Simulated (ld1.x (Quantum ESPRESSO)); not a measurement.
# Tm: an ultrasoft potential and its near relatives, part 2 of 3

Aim: generate and test one potential in full, then change a few of its settings and see what happens to hardness, ghosts and transferability.

ld1.x (Quantum ESPRESSO) 7.5; first potential PBE, scalar-relativistic. The steps go on from the part before.

### 3 Testing the new file in other configurations

Contents of Tm.test.in:

```
 &input
   title='Tm', zed=69., rel=1, dft='PBE', iswitch=2,
   config='[Xe] 4f13 5d0 6s1 6p0'
 /
 &test
   file_pseudo='Tm.UPF', nconf=8,
   configts(1)='4f13 5s2 5p6 5d0 6s1 6p0',
   configts(2)='4f13 5s2 5p6 5d0 6s2 6p0',
   configts(3)='4f13 5s2 5p6 5d0 6s0 6p0',
   configts(4)='4f12 5s2 5p6 5d0 6s0 6p0',
   configts(5)='4f11 5s2 5p6 5d0 6s0 6p0',
   configts(6)='4f13 5s2 5p6 5d0 6s0 6p2',
   configts(7)='4f12 5s2 5p6 5d1 6s1 6p0',
   configts(8)='4f13 5s1 5p6 5d0 6s2 6p0'
 /
```

Run with:

```
$ ld1.x < Tm.test.in > Tm.test.out
```

Tm.test.out, the pseudopotential blocks, each with the warnings that came before it:

```text
     ---------------------- Testing the pseudopotential ----------------------

     Tm
     scalar relativistic calculation

     atomic number is 69.00   valence charge is 23.00
     dft =PBE   lsd =0 sic =0 latt =0  beta=0.20 tr2=1.0E-14
     mesh =1269 r(mesh) = 101.07810 xmin = -7.00 dx = 0.01250

     n l     nl             e AE (Ry)        e PS (Ry)    De AE-PS (Ry)
     4 3     4F   1(13.00)       -0.71642       -0.71638       -0.00004
     1 0     5S   1( 2.00)       -4.41771       -4.41768       -0.00003
     2 1     5P   1( 6.00)       -2.47088       -2.47087       -0.00002
     3 2     5D   1( 0.00)       -0.48238       -0.48237       -0.00001
     2 0     6S   1( 1.00)       -0.67366       -0.67365       -0.00001
     3 1     6P   1( 0.00)       -0.40459       -0.40458       -0.00001

     eps = 2.5E-15  iter =  7

     Etot =  -27134.472786 Ry,  -13567.236393 Ha, -369183.309784 eV
     Etotps =  -569.511240 Ry,    -284.755620 Ha,   -7748.595160 eV

     Ekin =     226.996819 Ry,     113.498409 Ha,    3088.449055 eV
     Encl =   -1025.239940 Ry,    -512.619970 Ha,  -13949.099996 eV
     Ehrt =     435.686053 Ry,     217.843026 Ha,    5927.810734 eV
     Ecxc =    -175.324091 Ry,     -87.662045 Ha,   -2385.405774 eV
     (Ecc =    -106.844442 Ry,     -53.422221 Ha,   -1453.692689 eV)
     Epseu=     -31.630081 Ry,     -15.815041 Ha,    -430.349179 eV

     ---------------------- End of pseudopotential test ----------------------

     ---------------------- Testing the pseudopotential ----------------------

     Tm
     scalar relativistic calculation

     atomic number is 69.00   valence charge is 23.00
     dft =PBE   lsd =0 sic =0 latt =0  beta=0.20 tr2=1.0E-14
     mesh =1269 r(mesh) = 101.07810 xmin = -7.00 dx = 0.01250

     n l     nl             e AE (Ry)        e PS (Ry)    De AE-PS (Ry)
     4 3     4F   1(13.00)       -0.22716       -0.22618       -0.00098
     1 0     5S   1( 2.00)       -3.92295       -3.92359        0.00064
     2 1     5P   1( 6.00)       -1.97713       -1.97790        0.00077
     3 2     5D   1( 0.00)       -0.05795       -0.05815        0.00021
     2 0     6S   1( 2.00)       -0.28474       -0.28488        0.00014
     3 1     6P   1( 0.00)       -0.08229       -0.08228       -0.00001

     eps = 7.0E-15  iter = 13

     Etot =  -27134.947358 Ry,  -13567.473679 Ha, -369189.766667 eV
     Etotps =  -569.986049 Ry,    -284.993024 Ha,   -7755.055266 eV
     dEtot_ae =      -0.474572 Ry
     dEtot_ps =      -0.474809 Ry,   Delta E=       0.000237 Ry

     Ekin =     227.229477 Ry,     113.614739 Ha,    3091.614538 eV
     Encl =   -1036.539202 Ry,    -518.269601 Ha,  -14102.834291 eV
     Ehrt =     446.673729 Ry,     223.336865 Ha,    6077.305683 eV
     Ecxc =    -175.614533 Ry,     -87.807267 Ha,   -2389.357448 eV
     (Ecc =    -106.844442 Ry,     -53.422221 Ha,   -1453.692689 eV)
     Epseu=     -31.735520 Ry,     -15.867760 Ha,    -431.783748 eV

     ---------------------- End of pseudopotential test ----------------------

     ---------------------- Testing the pseudopotential ----------------------

     Tm
     scalar relativistic calculation

     atomic number is 69.00   valence charge is 23.00
     dft =PBE   lsd =0 sic =0 latt =0  beta=0.20 tr2=1.0E-14
     mesh =1269 r(mesh) = 101.07810 xmin = -7.00 dx = 0.01250

     n l     nl             e AE (Ry)        e PS (Ry)    De AE-PS (Ry)
     4 3     4F   1(13.00)       -1.29020       -1.29552        0.00532  !
     1 0     5S   1( 2.00)       -4.99841       -4.99729       -0.00112
     2 1     5P   1( 6.00)       -3.04736       -3.04550       -0.00186
     3 2     5D   1( 0.00)       -0.98717       -0.98579       -0.00139
     2 0     6S   1( 0.00)       -1.10751       -1.10710       -0.00041
     3 1     6P   1( 0.00)       -0.76244       -0.76200       -0.00044

     eps = 7.7E-15  iter = 12

     Etot =  -27133.583487 Ry,  -13566.791744 Ha, -369171.210254 eV
     Etotps =  -568.621725 Ry,    -284.310863 Ha,   -7736.492698 eV
     dEtot_ae =       0.889299 Ry
     dEtot_ps =       0.889515 Ry,   Delta E=      -0.000215 Ry

     Ekin =     226.395583 Ry,     113.197791 Ha,    3080.268823 eV
     Encl =   -1011.911766 Ry,    -505.955883 Ha,  -13767.760951 eV
     Ehrt =     423.251737 Ry,     211.625868 Ha,    5758.633241 eV
     Ecxc =    -175.004776 Ry,     -87.502388 Ha,   -2381.061284 eV
     (Ecc =    -106.844442 Ry,     -53.422221 Ha,   -1453.692689 eV)
     Epseu=     -31.352502 Ry,     -15.676251 Ha,    -426.572527 eV

     ---------------------- End of pseudopotential test ----------------------

     Warning: n=4, l=3 expected 0 nodes, found 1
     ---------------------- Testing the pseudopotential ----------------------

     Tm
     scalar relativistic calculation

     atomic number is 69.00   valence charge is 23.00
     dft =PBE   lsd =0 sic =0 latt =0  beta=0.20 tr2=1.0E-14
     mesh =1269 r(mesh) = 101.07810 xmin = -7.00 dx = 0.01250

     n l     nl             e AE (Ry)        e PS (Ry)    De AE-PS (Ry)
     4 3     4F   1(12.00)       -2.62687       -2.77116        0.14428  !
     1 0     5S   1( 2.00)       -6.16400       -6.19807        0.03408  !
     2 1     5P   1( 6.00)       -4.13349       -4.13764        0.00415
     3 2     5D   1( 0.00)       -1.83937       -1.83722       -0.00215
     2 0     6S   1( 0.00)       -1.76110       -1.80045        0.03935  !
     3 1     6P   1( 0.00)       -1.31400       -1.30827       -0.00574  !

     eps = 3.1E-15  iter = 11

     Etot =  -27131.641578 Ry,  -13565.820789 Ha, -369144.789227 eV
     Etotps =  -566.615574 Ry,    -283.307787 Ha,   -7709.197624 eV
     dEtot_ae =       2.831209 Ry
     dEtot_ps =       2.895665 Ry,   Delta E=      -0.064457 Ry

     Ekin =     220.049798 Ry,     110.024899 Ha,    2993.930029 eV
     Encl =    -979.301920 Ry,    -489.650960 Ha,  -13324.081393 eV
     Ehrt =     395.490806 Ry,     197.745403 Ha,    5380.926535 eV
     Ecxc =    -173.031791 Ry,     -86.515895 Ha,   -2354.217447 eV
     (Ecc =    -106.844442 Ry,     -53.422221 Ha,   -1453.692689 eV)
     Epseu=     -29.822468 Ry,     -14.911234 Ha,    -405.755348 eV

     ---------------------- End of pseudopotential test ----------------------

     Warning: n=1, l=0 expected 0 nodes, found 1
     ---------------------- Testing the pseudopotential ----------------------

     Tm
     scalar relativistic calculation

     atomic number is 69.00   valence charge is 23.00
     dft =PBE   lsd =0 sic =0 latt =0  beta=0.20 tr2=1.0E-14
     mesh =1269 r(mesh) = 101.07810 xmin = -7.00 dx = 0.01250

     n l     nl             e AE (Ry)        e PS (Ry)    De AE-PS (Ry)
     4 3     4F   1(11.00)       -4.16766       -4.47149        0.30383  !
     1 0     5S   1( 2.00)       -7.45410       -7.58209        0.12799  !
     2 1     5P   1( 6.00)       -5.33241       -5.35430        0.02189  !
     3 2     5D   1( 0.00)       -2.81781       -2.83480        0.01699  !
     2 0     6S   1( 0.00)       -2.49707       -2.76551        0.26844  !
     3 1     6P   1( 0.00)       -1.95602       -1.95298       -0.00304

     eps = 9.2E-15  iter = 19

     Etot =  -27128.256327 Ry,  -13564.128164 Ha, -369098.730550 eV
     Etotps =  -563.004138 Ry,    -281.502069 Ha,   -7660.061531 eV
     dEtot_ae =       6.216459 Ry
     dEtot_ps =       6.507102 Ry,   Delta E=      -0.290643 Ry

     Ekin =     212.798536 Ry,     106.399268 Ha,    2895.271584 eV
     Encl =    -942.069350 Ry,    -471.034675 Ha,  -12817.506473 eV
     Ehrt =     365.431448 Ry,     182.715724 Ha,    4971.948141 eV
     Ecxc =    -170.723226 Ry,     -85.361613 Ha,   -2322.807817 eV
     (Ecc =    -106.844442 Ry,     -53.422221 Ha,   -1453.692689 eV)
     Epseu=     -28.441547 Ry,     -14.220774 Ha,    -386.966966 eV

     ---------------------- End of pseudopotential test ----------------------

     ---------------------- Testing the pseudopotential ----------------------

     Tm
     scalar relativistic calculation

     atomic number is 69.00   valence charge is 23.00
     dft =PBE   lsd =0 sic =0 latt =0  beta=0.20 tr2=1.0E-14
     mesh =1269 r(mesh) = 101.07810 xmin = -7.00 dx = 0.01250

     n l     nl             e AE (Ry)        e PS (Ry)    De AE-PS (Ry)
     4 3     4F   1(13.00)       -0.44379       -0.45420        0.01041  !
     1 0     5S   1( 2.00)       -4.14776       -4.14610       -0.00167
     2 1     5P   1( 6.00)       -2.19940       -2.19643       -0.00296
     3 2     5D   1( 0.00)       -0.20749       -0.20616       -0.00133
     2 0     6S   1( 0.00)       -0.40232       -0.40258        0.00026
     3 1     6P   1( 2.00)       -0.17156       -0.17145       -0.00011

     eps = 5.1E-15  iter = 13

     Etot =  -27134.513420 Ry,  -13567.256710 Ha, -369183.862640 eV
     Etotps =  -569.551544 Ry,    -284.775772 Ha,   -7749.143527 eV
     dEtot_ae =      -0.040634 Ry
     dEtot_ps =      -0.040304 Ry,   Delta E=      -0.000330 Ry

     Ekin =     227.025077 Ry,     113.512538 Ha,    3088.833528 eV
     Encl =   -1031.402394 Ry,    -515.701197 Ha,  -14032.944459 eV
     Ehrt =     441.706265 Ry,     220.853133 Ha,    6009.719895 eV
     Ecxc =    -175.428804 Ry,     -87.714402 Ha,   -2386.830472 eV
     (Ecc =    -106.844442 Ry,     -53.422221 Ha,   -1453.692689 eV)
     Epseu=     -31.451688 Ry,     -15.725844 Ha,    -427.922020 eV

     ---------------------- End of pseudopotential test ----------------------

     ---------------------- Testing the pseudopotential ----------------------

     Tm
     scalar relativistic calculation

     atomic number is 69.00   valence charge is 23.00
     dft =PBE   lsd =0 sic =0 latt =0  beta=0.20 tr2=1.0E-14
     mesh =1269 r(mesh) = 101.07810 xmin = -7.00 dx = 0.01250

     n l     nl             e AE (Ry)        e PS (Ry)    De AE-PS (Ry)
     4 3     4F   1(12.00)       -1.18910       -1.28248        0.09338  !
     1 0     5S   1( 2.00)       -4.72459       -4.73741        0.01281  !
     2 1     5P   1( 6.00)       -2.71983       -2.71046       -0.00937  !
     3 2     5D   1( 1.00)       -0.59078       -0.57854       -0.01224  !
     2 0     6S   1( 1.00)       -0.73014       -0.74375        0.01360  !
     3 1     6P   1( 0.00)       -0.43630       -0.42960       -0.00670  !

     eps = 7.9E-15  iter = 17

     Etot =  -27134.059393 Ry,  -13567.029697 Ha, -369177.685287 eV
     Etotps =  -569.049758 Ry,    -284.524879 Ha,   -7742.316373 eV
     dEtot_ae =       0.413393 Ry
     dEtot_ps =       0.461482 Ry,   Delta E=      -0.048089 Ry

     Ekin =     221.404927 Ry,     110.702463 Ha,    3012.367491 eV
     Encl =   -1013.504924 Ry,    -506.752462 Ha,  -13789.436975 eV
     Ehrt =     426.259148 Ry,     213.129574 Ha,    5799.551156 eV
     Ecxc =    -174.124448 Ry,     -87.062224 Ha,   -2369.083801 eV
     (Ecc =    -106.844442 Ry,     -53.422221 Ha,   -1453.692689 eV)
     Epseu=     -29.084461 Ry,     -14.542230 Ha,    -395.714245 eV

     ---------------------- End of pseudopotential test ----------------------

     ---------------------- Testing the pseudopotential ----------------------

     Tm
     scalar relativistic calculation

     atomic number is 69.00   valence charge is 23.00
     dft =PBE   lsd =0 sic =0 latt =0  beta=0.20 tr2=1.0E-14
     mesh =1269 r(mesh) = 101.07810 xmin = -7.00 dx = 0.01250

     n l     nl             e AE (Ry)        e PS (Ry)    De AE-PS (Ry)
     4 3     4F   1(13.00)       -1.17287       -1.16627       -0.00660  !
     1 0     5S   1( 1.00)       -4.85204       -4.85962        0.00758  !
     2 1     5P   1( 6.00)       -2.85585       -2.86403        0.00818  !
     3 2     5D   1( 0.00)       -0.69681       -0.69686        0.00005
     2 0     6S   1( 2.00)       -0.79533       -0.79496       -0.00037
     3 1     6P   1( 0.00)       -0.47821       -0.47968        0.00147

     eps = 1.8E-15  iter = 16

     Etot =  -27130.576331 Ry,  -13565.288166 Ha, -369130.295810 eV
     Etotps =  -565.607585 Ry,    -282.803793 Ha,   -7695.483236 eV
     dEtot_ae =       3.896455 Ry
     dEtot_ps =       3.903654 Ry,   Delta E=      -0.007199 Ry

     Ekin =     231.463035 Ry,     115.731517 Ha,    3149.215023 eV
     Encl =   -1013.776361 Ry,    -506.888180 Ha,  -13793.130059 eV
     Ehrt =     426.406346 Ry,     213.203173 Ha,    5801.553893 eV
     Ecxc =    -174.797257 Ry,     -87.398628 Ha,   -2378.237837 eV
     (Ecc =    -106.844442 Ry,     -53.422221 Ha,   -1453.692689 eV)
     Epseu=     -34.903349 Ry,     -17.451675 Ha,    -474.884256 eV

     ---------------------- End of pseudopotential test ----------------------
```

The tests as a table, with energies relative to 4f13 5s2 5p6 5d0 6s1 6p0. A star marks tests that logged a warning.

| valence configuration | charge | ΔE all-electron (eV) | error AE − PS (meV) |
| --- | --- | --- | --- |
| 4f13 5s2 5p6 5d0 6s2 6p0 | 0 | -6.457 | +3.2 |
| 4f13 5s2 5p6 5d0 6s0 6p0 | +2 | 12.100 | -2.9 |
| 4f12 5s2 5p6 5d0 6s0 6p0 * | +3 | 38.521 | -877 |
| 4f11 5s2 5p6 5d0 6s0 6p0 * | +4 | 84.579 | -3954 |
| 4f13 5s2 5p6 5d0 6s0 6p2 | 0 | -0.553 | -4.5 |
| 4f12 5s2 5p6 5d1 6s1 6p0 | +1 | 5.624 | -654 |
| 4f13 5s1 5p6 5d0 6s2 6p0 | +1 | 53.014 | -98 |

(Continued in part 3 of 3.)

Two timed runs behind this took 2.5 s of wall time each, on one thread (processor not recorded).
